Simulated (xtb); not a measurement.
# C2H6ClFSi (SMILES FCC[SiH2]Cl) at GFN2-xTB

What is the adiabatic singlet–triplet gap of C2H6ClFSi at GFN2-xTB? 

The calculation is run with xtb 6.7.1.

3 further runs of the same task are left out: 1 that didn't finish, 2 set aside as unsound or not needed.

## (1) Starting point

The species is C2H6ClFSi (11 atoms), meant as a singlet with charge 0. SMILES: `FCC[SiH2]Cl`. The shape comes from a force field and isn't a relaxed structure. This is one conformer, not always the lowest. The run starts from this shape.

Bond lengths: F1–C2 1.322 Å, C2–C3 1.504 Å, C3–Si4 1.873 Å, Si4–Cl5 1.989 Å, C2–H6 1.108 Å, C2–H7 1.113 Å, C3–H8 1.047 Å, C3–H9 1.113 Å, Si4–H10 1.456 Å, Si4–H11 1.570 Å. Some angles: F1–C2–C3 106.2°, C2–C3–Si4 115.3°, C3–Si4–Cl5 112.1°, F1–C2–H6 109.7°, F1–C2–H7 109.4°, C3–C2–H6 110.7°, C3–C2–H7 113.5°, C2–C3–H8 111.6°, C2–C3–H9 107.2°, Si4–C3–H8 110.9°.

## (2) An optimisation with harmonic vibrations at GFN2-xTB

Input file xtb.inp:

```
$chrg 0
$spin 0
$end
```

Input file input.sdf:

```

     RDKit          3D

 11 10  0  0  0  0  0  0  0  0999 V2000
   -1.7838    0.9800    0.0391 F   0  0  0  0  0  0  0  0  0  0  0  0
   -0.5328    1.2874   -0.2580 C   0  0  0  0  0  0  0  0  0  0  0  0
    0.1130    0.0116   -0.7252 C   0  0  0  0  0  0  0  0  0  0  0  0
    0.4212   -1.2660    0.6088 Si  0  0  0  0  0  4  0  0  0  0  0  0
    1.6727   -0.6018    2.0047 Cl  0  0  0  0  0  0  0  0  0  0  0  0
   -0.5167    2.0507   -1.0603 H   0  0  0  0  0  0  0  0  0  0  0  0
   -0.0395    1.7324    0.6355 H   0  0  0  0  0  0  0  0  0  0  0  0
   -0.4046   -0.4086   -1.5329 H   0  0  0  0  0  0  0  0  0  0  0  0
    1.1361    0.2708   -1.0794 H   0  0  0  0  0  0  0  0  0  0  0  0
    0.9364   -2.5148    0.0656 H   0  0  0  0  0  0  0  0  0  0  0  0
   -0.9367   -1.5987    1.3226 H   0  0  0  0  0  0  0  0  0  0  0  0
  2  1  1  0
  3  2  1  0
  4  3  1  0
  5  4  1  0
  6  2  1  0
  7  2  1  0
  8  3  1  0
  9  3  1  0
 10  4  1  0
 11  4  1  0
M  END
$$$$
```

Started as:

```
$ xtb --gfn 2 --ohess -I xtb.inp --json -- input.sdf > run.log
```

Output:

```text
* xtb version 6.7.1
[...]
          :  # basis functions                  38          :
[...]
          :  # electrons                        32          :
[...]
          :  Hamiltonian                  GFN2-xTB          :
[...]
          :  net charge                          0          :
          :  unpaired electrons                  0          :
[...]
   *** convergence criteria satisfied after 15 iterations ***
[...]
   *** GEOMETRY OPTIMIZATION CONVERGED AFTER 11 ITERATIONS ***
[...]
   *** convergence criteria satisfied after 3 iterations ***
[...]
         ::                     SUMMARY                     ::
         :::::::::::::::::::::::::::::::::::::::::::::::::::::
         :: total energy             -18.397901508377 Eh    ::
         :: gradient norm              0.000330192306 Eh/a0 ::
         :: HOMO-LUMO gap              5.916972469819 eV    ::
         ::.................................................::
         :: SCC energy               -18.523104231314 Eh    ::
         :: -> isotropic ES            0.033193825778 Eh    ::
         :: -> anisotropic ES          0.001221791095 Eh    ::
         :: -> anisotropic XC         -0.000953675558 Eh    ::
         :: -> dispersion             -0.006824721489 Eh    ::
         :: repulsion energy           0.125202722937 Eh    ::
         :: add. restraining           0.000000000000 Eh    ::
         :: total charge               0.000000000000 e     ::
         :::::::::::::::::::::::::::::::::::::::::::::::::::::
[...]
        16        2.0000           -0.4162763             -11.3275 (HOMO)
        17                         -0.1988325              -5.4105 (LUMO)
[...]
     #   Z          covCN         q      C6AA      α(0)
     1   9 F        0.784    -0.262    11.901     4.075
     2   6 C        3.621     0.110    19.203     6.318
     3   6 C        3.699    -0.165    23.888     6.990
     4  14 Si       3.531     0.500    99.526    19.245
     5  17 Cl       0.804    -0.235   106.481    15.786
     6   1 H        0.924     0.045     2.383     2.414
     7   1 H        0.924     0.045     2.380     2.413
     8   1 H        0.925     0.037     2.485     2.465
     9   1 H        0.924     0.038     2.470     2.458
    10   1 H        0.919    -0.070     4.607     3.357
    11   1 H        0.920    -0.044     3.942     3.105
[...]
molecular dipole:
                 x           y           z       tot (Debye)
 q only:        0.287      -0.441      -0.584
   full:        0.340      -0.165      -0.762       2.161
molecular quadrupole (traceless):
[...]
 projected vibrational frequencies (cm⁻¹)
eigval :       -0.00    -0.00    -0.00    -0.00     0.00     0.00
eigval :       37.52   107.40   135.10   258.67   413.63   489.91
eigval :      498.21   568.81   658.27   717.54   769.10   787.39
eigval :      962.89   971.85  1079.21  1164.16  1205.85  1294.13
eigval :     1331.40  1454.81  1464.58  2271.52  2319.69  2933.28
eigval :     2950.41  2991.11  3001.90
 reduced masses (amu)
   1: 21.75   2: 30.18   3: 22.42   4: 18.81   5: 28.21   6: 15.48   7: 22.94   8: 15.79
[...]
         ::                  THERMODYNAMIC                  ::
         :::::::::::::::::::::::::::::::::::::::::::::::::::::
         :: total free energy         -18.355008745546 Eh   ::
         ::.................................................::
         :: total energy              -18.397901508589 Eh   ::
         :: zero point energy           0.074811215598 Eh   ::
         :: G(RRHO) w/o ZPVE           -0.031918452555 Eh   ::
         :: G(RRHO) contrib.            0.042892763043 Eh   ::
         :::::::::::::::::::::::::::::::::::::::::::::::::::::
[...]
          | TOTAL ENERGY              -18.397901508589 Eh   |
          | TOTAL ENTHALPY            -18.315070105067 Eh   |
          | TOTAL FREE ENERGY         -18.355008745546 Eh   |
          | GRADIENT NORM               0.000329775610 Eh/α |
[...]
```

Standard error:

```text
normal termination of xtb
```

Run time: 0.64 s. Hardware: 1 thread of AMD EPYC 7R43 (Zen 3), shared host.

## (3) The triplet: a geometry optimisation at GFN2-xTB

Input file xtb.inp:

```
$chrg 0
$spin 2
$end
```

Input file in.coord:

```
$coord angs
    -1.7541000     0.9940000     0.2311400  F
    -0.4995100     1.2773600    -0.2586500  C
     0.1778700     0.0053100    -0.7395300  C
     0.3520100    -1.3041700     0.6410600  Si
     1.6108900    -0.5645700     2.0322300  Cl
    -0.6416600     2.0007100    -1.0693200  H
     0.0554600     1.7455600     0.5607200  H
    -0.4012900    -0.4060600    -1.5665600  H
     1.1549600     0.2803000    -1.1379000  H
     0.9470600    -2.5077700     0.0641100  H
    -0.9363900    -1.5776500     1.2631900  H
$end
```

Started as:

```
$ xtb --gfn 2 -I xtb.inp --opt --parallel 1 -- in.coord > out.txt 2> xtb.err
```

Output:

```text
* xtb version 6.7.1
[...]
          :  # basis functions                  38          :
[...]
          :  # electrons                        32          :
[...]
          :  Hamiltonian                  GFN2-xTB          :
[...]
          :  net charge                          0          :
          :  unpaired electrons                  2          :
[...]
   *** convergence criteria satisfied after 21 iterations ***
[...]
   *** GEOMETRY OPTIMIZATION CONVERGED AFTER 59 ITERATIONS ***
[...]
   *** convergence criteria satisfied after 3 iterations ***
[...]
         ::                     SUMMARY                     ::
         :::::::::::::::::::::::::::::::::::::::::::::::::::::
         :: total energy             -18.244030494362 Eh    ::
         :: gradient norm              0.000512575843 Eh/a0 ::
         :: HOMO-LUMO gap              2.966187824874 eV    ::
         ::.................................................::
         :: SCC energy               -18.368798027759 Eh    ::
         :: -> isotropic ES            0.027977823121 Eh    ::
         :: -> anisotropic ES         -0.001649533555 Eh    ::
         :: -> anisotropic XC          0.002690357148 Eh    ::
         :: -> dispersion             -0.005914312903 Eh    ::
         :: repulsion energy           0.124767533396 Eh    ::
         :: add. restraining           0.000000000000 Eh    ::
         :: total charge              -0.000000000000 e     ::
         :::::::::::::::::::::::::::::::::::::::::::::::::::::
[...]
        17        1.0000           -0.2913873              -7.9291 (HOMO)
        18                         -0.1823819              -4.9629 (LUMO)
[...]
     #   Z          covCN         q      C6AA      α(0)
     1   9 F        0.785    -0.255    11.822     4.062
     2   6 C        3.607     0.119    19.138     6.321
     3   6 C        2.833    -0.131    31.325     9.172
     4  14 Si       2.647     0.373   180.830    29.529
     5  17 Cl       0.804    -0.274   107.779    15.881
     6   1 H        0.922     0.074     2.040     2.234
     7   1 H        0.923     0.068     2.105     2.269
     8   1 H        0.927     0.071     2.076     2.253
     9   1 H        0.927     0.056     2.245     2.343
    10   1 H        0.921    -0.061     4.361     3.266
    11   1 H        0.922    -0.040     3.853     3.070
[...]
     #   Z sym  total        # sym  WBO       # sym  WBO       # sym  WBO
 ---------------------------------------------------------------------------
     1   9 F    1.001 --     2 C    0.935
     2   6 C    3.903 --     3 C    1.105     1 F    0.935     7 H    0.932
                             6 H    0.925
     3   6 C    3.190 --     2 C    1.105     9 H    0.982     8 H    0.979
     4  14 Si   2.888 --     5 Cl   1.096    11 H    0.892    10 H    0.891
     5  17 Cl   1.187 --     4 Si   1.096
     6   1 H    0.992 --     2 C    0.925
     7   1 H    0.994 --     2 C    0.932
     8   1 H    0.995 --     3 C    0.979
     9   1 H    0.997 --     3 C    0.982
    10   1 H    0.995 --     4 Si   0.891
    11   1 H    0.997 --     4 Si   0.892
 ---------------------------------------------------------------------------
[...]
molecular dipole:
                 x           y           z       tot (Debye)
 q only:       -0.051       0.652      -1.348
   full:        0.228       0.765      -0.981       3.215
molecular quadrupole (traceless):
[...]
          | TOTAL ENERGY              -18.244030494362 Eh   |
          | GRADIENT NORM               0.000512575843 Eh/α |
          | HOMO-LUMO GAP               2.966187824874 eV   |
           -------------------------------------------------
[...]
```

Standard error:

```text
normal termination of xtb
```

Wall time 0.6 s (1 thread of AMD EPYC 7R43 (Zen 3), shared host).

Steps, from the record of the run:

```csv
step,energy from the first frame kept (eV)
0,0.0000
3,-1.3356
6,-1.5176
9,-1.6808
12,-1.8059
15,-1.8570
18,-1.9026
21,-1.9524
24,-1.9963
27,-2.0656
30,-2.0741
33,-2.0765
36,-2.0797
39,-2.0814
42,-2.0829
45,-2.0839
48,-2.0855
51,-2.0861
54,-2.0887
57,-2.0893
58,-2.0894
```

After the run. Bond lengths: F1–C2 1.373 Å, C2–C3 1.465 Å, Si4–Cl5 2.027 Å, C2–H6 1.105 Å, C2–H7 1.103 Å, C3–H8 1.070 Å, C3–H9 1.070 Å, Si4–H10 1.455 Å, Si4–H11 1.448 Å. Some angles: F1–C2–C3 111.9°, F1–C2–H6 106.1°, F1–C2–H7 106.4°, C3–C2–H6 112.4°, C3–C2–H7 112.4°, C2–C3–H8 120.1°, C2–C3–H9 119.2°, Cl5–Si4–H10 109.3°, Cl5–Si4–H11 110.2°, H6–C2–H7 107.2°.

## (4) Summary of results

At GFN2-xTB:

```
                                                              quantity          value
                              run 1, GFN2-xTB: total energy at the end   -18.39790 Eh
                                        run 1, GFN2-xTB: dipole moment         2.16 D
                                          run 1, GFN2-xTB: HOMO energy      -11.33 eV
                                          run 1, GFN2-xTB: LUMO energy       -5.41 eV
                                        run 1, GFN2-xTB: HOMO–LUMO gap        5.92 eV
                                    run 1, GFN2-xTB: dispersion energy  -17.92 kJ/mol
                       run 1, GFN2-xTB: mean polarisability (D4 model)     68.6 bohr³
                           run 1, GFN2-xTB: lowest harmonic wavenumber        38 cm⁻¹
                          run 1, GFN2-xTB: highest harmonic wavenumber      3002 cm⁻¹
                                    run 1, GFN2-xTB: zero-point energy   196.4 kJ/mol
                                      triplet: total energy at the end   -18.24403 Eh
                                                triplet: dipole moment         3.21 D
                                  triplet: HOMO energy (partly filled)       -7.93 eV
                                                  triplet: LUMO energy       -4.96 eV
                                            triplet: dispersion energy  -15.53 kJ/mol
                               triplet: mean polarisability (D4 model)     80.4 bohr³
adiabatic energy of the triplet above the singlet (no zero-point term)       4.187 eV
```

The method runs without spin polarisation, so open shells lack the exchange term that lowers high spin: such gaps come out too high and can have the wrong sign. The adiabatic energy of the triplet above the singlet (no zero-point term) is 4.19 eV (97 kcal/mol). The second species lost a bond as it relaxed, so this leads to another structure. All 27 modes (run 1, GFN2-xTB) are real, so the shape is a minimum at this level. The optimisation (triplet) took 59 steps and changed the energy by -2.089 eV. Bonds broke or formed on the way. Mulliken charges (triplet) run from -0.27 on Cl5 to +0.37 on Si4.
